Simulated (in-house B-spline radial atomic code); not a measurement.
# Mt⁵⁹⁺: ionisation energy by several methods

How far do functionals differ on the ionisation energy of Mt⁵⁹⁺? Each run solves Mt⁵⁹⁺ and then the next ion ([Kr] 4d10 4f3).

Program: in-house B-spline radial atomic code version 1. Level of theory: Dirac-Coulomb, several functionals; spherical all-electron atom at the radial basis limit. These are calculated values, not measurements, unless marked.

### Step 1. The atom as given

- element: meitnerium (Z = 109)
- charge: +59
- electrons: 50
- configuration: [Kr] 4d10 4f4
- nucleus: Fermi, rms radius 6.020 fm

Outer shells as boxes (Hund's rule):

[Kr] 4d10 4f4
```
[Kr] core
4d [↑↓][↑↓][↑↓][↑↓][↑↓]
4f [↑ ][↑ ][↑ ][↑ ][  ][  ][  ]
```

The boxes only draw the filling; these runs are spin-restricted and spherical.

The configuration is taken from the isoelectronic series, and need not be the lowest at this charge.

### Step 2. PW91

Settings of the run:

```ini
Z = 109
electrons = 50.0
configuration = [Kr] 4d10 4f4
hamiltonian = dirac
method = pw91,pw91
spin_polarised = False
nucleus = fermi
rms_radius = 6.019619753085271
mass_number = 277
atomic_mass = 277.153525
speed_of_light = 137.035999084
```

Results of the run (chosen fields of its result record, rounded):

```text
{
  "status": "converged",
  "scf [iteration, energy, orbital gradient]": [
    [1, -41206.9793794, 13.2],
    [2, -41362.5386426, 1.92],
    [3, -41369.7458745, 0.734],
    [4, -41370.8342933, 0.28],
    [5, -41371.0124824, 0.0662],
    [6, -41371.0230128, 0.000718],
    [7, -41371.0230139, 1.38e-05],
    [8, -41371.0230139, 2.75e-07]
  ],
  "energy [hartree]": {"total": -41371.0230139, "kinetic": 58203.2507117, "nuclear": -107492.410931, "coulomb": 8453.71763173, "xc": -535.580426441},
  "breit [hartree]": {"gaunt": 77.67914, "retardation": -7.819889, "frequency_dependence": -2.234793},
  "qed [hartree]": {"self_energy": 74.92739, "uehling": -25.35425, "wichmann_kroll": 1.575174},
  "recoil [hartree]": 0.04245484,
  "total_with_corrections [hartree]": -41252.2077949,
  "orbitals [hartree, bohr; first row names the columns]": [
    ["name", "occ", "eps", "<r>", "<r^2>", "<1/r>", "r_max", "density_at_nucleus", "small_component", "breit_shift", "self_energy", "hyperfine_A/g_I (MHz)"],
    ["1s1/2", 2.0, -6648.0486, 0.010345, 0.00015517, 173.62, 0.0056778, 8428100.0, 0.19197, 34.758, 27.0, 1167800000.0],
    ["2s1/2", 2.0, -1423.2971, 0.042438, 0.0022128, 46.069, 0.036505, 1744000.0, 0.047072, 5.1576, 5.1411, 220700000.0],
    ["2p1/2", 2.0, -1388.4598, 0.033181, 0.0014409, 46.538, 0.024234, 337520.0, 0.047644, 8.2967, 1.2874, 84776000.0],
    ["2p3/2", 4.0, -1046.5386, 0.046026, 0.0025882, 27.838, 0.035709, "-", 0.036691, 4.4965, 0.63703, 2866100.0],
    ["3s1/2", 2.0, -459.41837, 0.11148, 0.014403, 16.361, 0.10445, 434490.0, 0.016675, 1.2901, 1.2257, 54182000.0],
    ["3p1/2", 2.0, -442.7083, 0.10327, 0.012611, 16.372, 0.095222, 94734.0, 0.016724, 1.9353, 0.35631, 21860000.0],
    ["3p3/2", 4.0, -359.44258, 0.12552, 0.018355, 11.408, 0.11721, "-", 0.013556, 1.0821, 0.19673, 748370.0],
    ["3d3/2", 4.0, -333.55127, 0.10713, 0.013452, 11.282, 0.088807, "-", 0.013392, 0.96045, 0.0067575, 398340.0],
    ["3d5/2", 6.0, -318.756, 0.11325, 0.014905, 10.503, 0.094248, "-", 0.012711, 0.73231, 0.03453, 140750.0],
    ["4s1/2", 2.0, -199.83875, 0.23087, 0.060346, 7.3374, 0.22629, 138000.0, 0.0070523, 0.41809, 0.38602, 17141000.0],
    ["4p1/2", 2.0, -191.92982, 0.22561, 0.058137, 7.2748, 0.22018, 30591.0, 0.0069868, 0.60358, 0.11053, 6919600.0],
    ["4p3/2", 4.0, -165.55506, 0.26091, 0.077317, 5.5687, 0.2569, "-", 0.0058635, 0.33177, 0.063464, 245530.0],
    ["4d3/2", 4.0, -153.47034, 0.24908, 0.071288, 5.4318, 0.24108, "-", 0.0056586, 0.28292, 0.003939, 126960.0],
    ["4d5/2", 6.0, -148.79122, 0.25805, 0.076301, 5.1538, 0.25025, "-", 0.0054231, 0.2141, 0.012254, 45120.0],
    ["4f5/2", 1.7143, -134.13753, 0.23202, 0.06103, 4.9686, 0.19998, "-", 0.005074, 0.14958, -0.0023851, 25804.0],
    ["4f7/2", 2.2857, -132.64529, 0.23605, 0.063024, 4.8655, 0.20369, "-", 0.0049781, 0.10949, 0.002077, 13555.0]
  ],
  "sum_r [bohr^k]": {"-1": 986.8427, "1": 7.834173, "2": 1.826527},
  "density_at_nucleus [bohr^-3]": 22414870.0,
  "ionisation_energy [hartree]": 135.078698,
  "ionisation_energy_with_corrections [hartree]": 135.036314
}
```

It took 0.97 s on 1 thread, shared host.

The run also solves the next ion with the same method; the record keeps the difference, ionisation_energy.

### Step 3. LDA (PW92)

Changes to the settings of step 2:

```diff
@@ -4,3 +4,3 @@
 hamiltonian = dirac
-method = pw91,pw91
+method = lda,pw
 spin_polarised = False
```

From the record:

```text
{
  "status": "converged",
  "scf [iteration, energy, orbital gradient]": [
    [1, -41182.7696726, 13.1],
    [2, -41337.8034181, 1.94],
    [3, -41345.1451687, 0.738],
    [4, -41346.248211, 0.281],
    [5, -41346.4274235, 0.0673],
    [6, -41346.4382292, 0.000784],
    [7, -41346.4382304, 1.47e-05],
    [8, -41346.4382304, 2.33e-07]
  ],
  "energy [hartree]": {"total": -41346.4382304, "kinetic": 58139.3342925, "nuclear": -107426.8175, "coulomb": 8451.83853028, "xc": -510.793553043},
  "breit [hartree]": {"gaunt": 77.60832, "retardation": -7.81614, "frequency_dependence": -2.232436},
  "qed [hartree]": {"self_energy": 74.78143, "uehling": -25.28947, "wichmann_kroll": 1.572218},
  "recoil [hartree]": 0.04242983,
  "total_with_corrections [hartree]": -41227.7718838,
  "orbitals [hartree, bohr; first row names the columns]": [
    ["name", "occ", "eps", "<r>"],
    ["1s1/2", 2.0, -6643.0179, 0.010352],
    ["2s1/2", 2.0, -1422.3194, 0.042464],
    ["2p1/2", 2.0, -1387.7995, 0.033197],
    ["2p3/2", 4.0, -1046.3142, 0.046034],
    ["3s1/2", 2.0, -459.13595, 0.11156],
    ["3p1/2", 2.0, -442.52374, 0.10331],
    ["3p3/2", 4.0, -359.38005, 0.12557],
    ["3d3/2", 4.0, -333.5115, 0.10715],
    ["3d5/2", 6.0, -318.72419, 0.11328],
    ["4s1/2", 2.0, -199.71087, 0.23094],
    ["4p1/2", 2.0, -191.85624, 0.22561],
    ["4p3/2", 4.0, -165.47365, 0.26103],
    ["4d3/2", 4.0, -153.43064, 0.24909],
    ["4d5/2", 6.0, -148.74713, 0.25809],
    ["4f5/2", 1.7143, -134.13619, 0.23196],
    ["4f7/2", 2.2857, -132.64284, 0.236]
  ],
  "sum_r [bohr^k]": {"-1": 986.2378, "1": 7.835623, "2": 1.82722},
  "ionisation_energy [hartree]": 135.077409,
  "ionisation_energy_with_corrections [hartree]": 135.035098
}
```

Wall time 1.1 s (1 thread, shared host).

### Step 4. OLYP

Changes to the settings of step 3:

```diff
@@ -4,3 +4,3 @@
 hamiltonian = dirac
-method = lda,pw
+method = optx,lyp
 spin_polarised = False
```

From the record:

```text
{
  "status": "converged",
  "scf [iteration, energy, orbital gradient]": [
    [1, -41212.0011653, 13.2],
    [2, -41368.8429767, 1.93],
    [3, -41376.0151703, 0.738],
    [4, -41377.1027558, 0.284],
    [5, -41377.2821571, 0.0662],
    [6, -41377.292538, 0.000776],
    [7, -41377.2925391, 1.49e-05],
    [8, -41377.2925391, 1.66e-06],
    [9, -41377.2925391, 3.2e-07]
  ],
  "energy [hartree]": {"total": -41377.2925391, "kinetic": 58205.1189192, "nuclear": -107497.493279, "coulomb": 8457.05948772, "xc": -541.977667087},
  "breit [hartree]": {"gaunt": 77.68293, "retardation": -7.822002, "frequency_dependence": -2.234552},
  "qed [hartree]": {"self_energy": 74.91437, "uehling": -25.34845, "wichmann_kroll": 1.57475},
  "recoil [hartree]": 0.04245774,
  "total_with_corrections [hartree]": -41258.4830368,
  "orbitals [hartree, bohr; first row names the columns]": [
    ["name", "occ", "eps", "<r>"],
    ["1s1/2", 2.0, -6647.1086, 0.010346],
    ["2s1/2", 2.0, -1423.673, 0.042441],
    ["2p1/2", 2.0, -1388.7728, 0.033187],
    ["2p3/2", 4.0, -1047.0318, 0.046025],
    ["3s1/2", 2.0, -459.70053, 0.11148],
    ["3p1/2", 2.0, -442.99237, 0.10326],
    ["3p3/2", 4.0, -359.73534, 0.1255],
    ["3d3/2", 4.0, -333.90252, 0.10709],
    ["3d5/2", 6.0, -319.09266, 0.11321],
    ["4s1/2", 2.0, -200.02392, 0.2308],
    ["4p1/2", 2.0, -192.11831, 0.22553],
    ["4p3/2", 4.0, -165.72266, 0.26072],
    ["4d3/2", 4.0, -153.65933, 0.24885],
    ["4d5/2", 6.0, -148.9699, 0.2578],
    ["4f5/2", 1.7143, -134.32633, 0.23178],
    ["4f7/2", 2.2857, -132.83006, 0.23581]
  ],
  "sum_r [bohr^k]": {"-1": 986.8897, "1": 7.829226, "2": 1.823746},
  "ionisation_energy [hartree]": 135.265224,
  "ionisation_energy_with_corrections [hartree]": 135.222794
}
```

Run time: 1 s. Hardware: 1 thread, shared host.

### Step 5. Results

| method | rung | total energy (hartree) | ΔSCF (eV) | with Breit, QED, recoil (eV) | −ε highest (eV) |
| --- | --- | --- | --- | --- | --- |
| LDA (PW92) | LDA | -41346.4382 | 3675.64 | 3674.49 | 3609.40 (4f7/2) |
| PW91 | GGA | -41371.0230 | 3675.68 | 3674.53 | 3609.46 (4f7/2) |
| OLYP | GGA | -41377.2925 | 3680.75 | 3679.60 | 3614.49 (4f7/2) |

**Reading.** For the ionisation energy the methods span 5.11 eV, from LDA (PW92) (3674.49 eV) to OLYP (3679.60 eV), which is 0.14 % of the mean. No tabulated value is at hand. Relativistic terms that a run leaves out are large in so heavy an atom.

Members of this set that are not shown: 1 used exact exchange with fractional occupations of an open shell, which is unsound here.

What each method cost (CPU seconds, one thread, shared host; runs marked * also made radial tables):

| method | CPU time |
| --- | --- |
| PW91 | 0.96 s |
| OLYP | 1 s |
| LDA (PW92) | 1.1 s |
